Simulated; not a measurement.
# Cu3Te2: one candidate structure, part 2 of 2

Aim: relax Cu3Te2 from this start, La2O3 type (P321, No. 150), and see where it ends.

DFT PBE, scalar-relativistic, plane waves, PAW. Earlier steps stand in the parts before.

## 4. Full relaxation

input.yaml reads:

```yaml
crystal:
  lattice:
    - [4.4956935524, 0.0, 0.0]
    - [-2.2478467762, 3.893384824, 0.0]
    - [0.0, 0.0, 6.6085481817]
  atoms:
    - { symbol: Cu, position: [0.3301310984, 0.3301310984, 0.0] }
    - { symbol: Cu, position: [0.6698689016, 0.0, 0.0] }
    - { symbol: Cu, position: [0.0, 0.6698689016, 0.0] }
    - { symbol: Te, position: [0.3333333333, 0.6666666667, 0.3123591618] }
    - { symbol: Te, position: [0.6666666667, 0.3333333333, 0.6876408382] }
basis:
  ecutwfc: 420
kpoints:
  mp_grid: { grid: [12, 12, 6] }
hamiltonian:
  xc: pbe
scf:
  occupations: { method: gaussian, width: 0.1 }
output:
  forces: true
  stress: true
  eigenvalues: true
relax:
  adjacent_minimum: "off"
  f_tol: 0.01
  max_steps: 80
  cell: { stress_tol: 0.05 }
```

Started as:

```bash
dft run input.yaml --threads 1 --pin off --max-ram 2560MiB --backend cpu --events-out ev --progress --plain --runs-dir out
```

The log of the run, cut to the lines that bear on the results:

```text
Warning: RAYON_NUM_THREADS=1 ignored (pool sized by the plan → 1); use --threads N
[...]
Pseudopotentials: kind: paw
Pseudopotential: Cu, paw, valence charge 19, recommended cutoff 420 eV (normal), Cu.paw
Pseudopotential: Te, paw, valence charge 16, recommended cutoff 420 eV (normal), Te.paw
Functional definition: PBE
[...]
Crystal: 5 atoms, lattice volume = 115.672 Å³
Basis set: ecut = 420 eV, 2273 PW (Γ), exchange–correlation on 64×64×90 points (8 copies of the dense FFT grid, shifted against one another)
Bands: 54, of which v1, the nominal top of the filled ones, is band 45 counted from 1 (44 counted from 0)
Symmetry: 6 space group operations
Space group: P321 (ITA 150), of the structure as read, at distance tolerance 4.9e-5 Å
k-points: 100 of 864 (time reversal used)
[...]
        0.000000       0.000000      -0.028119
  P = ⅓ Tr σ = 0.0128 GPa (0.128 kbar)
--- Band table (eV; the first three rows and the last of 100) ---
[...]
--- Relaxed structure (3 steps of the walk, 3 accepted, 1 SCFs on fresh bases) ---
  F+E_penalty+E_count = -33834.88767724 eV   max|allowed force component| = 3.062e-3 eV/Å   (the final SCF, on the basis selected at the relaxed cell)
  cell:  # Å, volume = 116.7377 Å³
    - [4.504080669719416, 3.554052322510989e-34, 1.2177616848321268e-18]
    - [-2.252040334859708, 3.9006482806714424, -6.088808424160645e-19]
    - [1.7900768088949647e-18, 1.741453662997355e-33, 6.644590081101624]
  atoms:
    - { symbol: Cu, position: [0.3301372807250334, 0.3301372807250334, 7.782183247291328e-23] }
    - { symbol: Cu, position: [0.6698627192749664, -9.563566735535937e-35, -1.5564366494595896e-22] }
    - { symbol: Cu, position: [1.1102230246251565e-16, 0.6698627192749667, 7.782183247295541e-23] }
    - { symbol: Te, position: [0.3333333333333333, 0.6666666666666666, 0.3095862006369127] }
    - { symbol: Te, position: [0.6666666666666665, 0.3333333333333333, 0.6904137993630874] }
```

Run time: 8 min. Hardware: 1 thread of Intel Xeon at 2.50GHz (Skylake/Cascade Lake), shared host; peak memory 0.71 GiB.

Relaxation path:

```csv
step,energy from step 1 (eV/cell),largest force component (eV/Å),pressure (GPa),volume (Å³)
1,0.0000,0.0490,0.10,115.67
2,-0.0006,0.0069,0.04,116.68
3,-0.0007,0.0031,0.02,116.74
4,-0.0010,0.0031,0.01,116.74
```

Step 1 is the start. Step 4 repeats the geometry before it on a plane-wave basis chosen anew for that cell, so its energy need not be comparable with the rows above.

|  | before | after | change |
| --- | --- | --- | --- |
| a (Å) | 4.496 | 4.504 | +0.2 % |
| b (Å) | 4.496 | 4.504 | +0.2 % |
| c (Å) | 6.609 | 6.645 | +0.5 % |
| volume (Å³/atom) | 23.13 | 23.35 | +0.9 % |
| shortest distance (Å) | 2.555 | 2.551 | -0.2 % |
| space group (0.01 Å) | P321 | P321 | same |

The run keeps the 6 symmetry operations of the start, so it could not have lowered the symmetry.

## 5. Changing settings: xc_grid 4, hubbard.sites [{species: Cu, l: d, u_eff: 3.0}], hubbard.double_counting fll, preconditioner kerker

input.yaml reads:

```yaml
crystal:
  lattice:
    - [4.5040806697, 0.0, 0.0]
    - [-2.2520403349, 3.9006482807, 0.0]
    - [0.0, 0.0, 6.6445900811]
  atoms:
    - { symbol: Cu, position: [0.3301372807, 0.3301372807, 0.0] }
    - { symbol: Cu, position: [0.6698627193, 0.0, 0.0] }
    - { symbol: Cu, position: [0.0, 0.6698627193, 0.0] }
    - { symbol: Te, position: [0.3333333333, 0.6666666667, 0.3095862006] }
    - { symbol: Te, position: [0.6666666667, 0.3333333333, 0.6904137994] }
basis:
  ecutwfc: 420
  xc_grid: 4
kpoints:
  mp_grid: { grid: [12, 12, 6] }
hamiltonian:
  xc: pbe
  hubbard: { sites: [{ species: Cu, l: d, u_eff: 3.0 }], double_counting: fll }
scf:
  occupations: { method: gaussian, width: 0.1 }
  mixing: { preconditioner: kerker }
output:
  forces: true
  eigenvalues: true
  stress: true
```

Started as:

```bash
dft run input.yaml --threads 1 --pin off --max-ram 2560MiB --backend cpu --events-out ev --progress --plain --runs-dir out
```

The log of the run, cut to the lines that bear on the results:

```text
Warning: RAYON_NUM_THREADS=1 ignored (pool sized by the plan → 1); use --threads N
Cu: projections on atomic orbitals take those of the free atom [Ne] 3s2 3p6 3d10 4s1, of charge +0.00 (hamiltonian.pseudopotentials.projection_atoms); the dataset's partial waves leave at most 2.0e-6 of an orbital's norm unspanned inside its sphere
Te: projections on atomic orbitals take those of the free atom [Kr] 4d10 5s2 5p4, of charge +0.00 (hamiltonian.pseudopotentials.projection_atoms); the dataset's partial waves leave at most 7.8e-6 of an orbital's norm unspanned inside its sphere
[...]
[... 4 set-up lines as earlier in the session ...]
[...]
Crystal: 5 atoms, lattice volume = 116.738 Å³
[...]
SCF iter  12: F=-33834.016612 eV  HF=-33834.016612 eV  |F-HF|=3.61e-8  |Δ(HF+E_count)|=   1.49e-7  Δρ=5.71e-6  dr2=5.10e-8  ethr=1.12e-10  ⟨swp⟩=12.0  Hψ=24712  notcnv=0
[...]
SCF converged after 12 iterations
Free energy (F): -33834.016612 eV
[...]
E sigma→0 (E₀):  -33834.008165 eV
Entropy (-TS):   -0.016893 eV (-3.379 meV/atom)
Fermi energy:    9.010693 eV
[...]
--- Forces (eV/Å), atoms counted from 1 ---
  atom   1  Cu    -0.00687330    -0.01190491     0.00000000
  atom   2  Cu     0.01374660     0.00000000     0.00000000
  atom   3  Cu    -0.00687330     0.01190491     0.00000000
  atom   4  Te    -0.00000000     0.00000000     0.15425245
  atom   5  Te     0.00000000     0.00000000    -0.15425245
[...]
--- Stress (GPa, compression-positive) ---
        0.471111      -0.000000       0.000000
       -0.000000       0.471111       0.000000
       -0.000000       0.000000       0.473177
  P = ⅓ Tr σ = 0.4718 GPa (4.718 kbar)
--- Band table (eV; the first three rows and the last of 100) ---
[...]
Occupation matrices written to <dir>
```

Run time: 2.6 min. Hardware: 1 thread of Intel Xeon at 2.50GHz (Skylake/Cascade Lake), shared host; peak memory 1 GiB.

| run | ending | energy change | pressure (GPa) | gap (eV) | force (eV/Å) | cycles | time |
| --- | --- | --- | --- | --- | --- | --- | --- |
| step 4 | converged | 0 | 0.0 | 0.00 | 0.00 | - | 8 min |
| variant | converged | +174.2 meV/atom (U changed: no physical gain or loss) | 0.5 | 0.00 | 0.15 | 12 | 2.6 min |

Changing the numerical grids, Hubbard U and mixing moves the energy by +174.2 meV/atom, and the pressure goes from 0.0 to 0.5 GPa and the largest force goes from 0.00 to 0.15 eV/Å. The U term adds an energy of its own, so the shift says nothing about which run is better.

## 6. Results

This closing draws on all 2 parts. Changes of volume or cell count from the first structure of part 1.

Formation energies count from the elements, computed with the same settings in runs not shown here.

| quantity | value |
| --- | --- |
| cell | a = 4.504 Å, b = 4.504 Å, c = 6.645 Å, α = 90.00°, β = 90.00°, γ = 120.00° |
| space group | P321 (No. 150) |
| volume | 23.35 Å³/atom |
| gap on the mesh | none (metal) |
| formation energy from the elements | +0.112 eV/atom |

In words: The space group stayed P321, and from the first guess the volume went from 18.98 to 23.35 Å³/atom. The formation energy of +0.11 eV/atom is positive, so the elements lie lower than this structure; another structure of the compound can lie lower. The runs treat Te without spin-orbit coupling. Where forces pass 15 eV/Å atoms stand far too close, the PAW spheres overlap strongly and those numbers are rough.
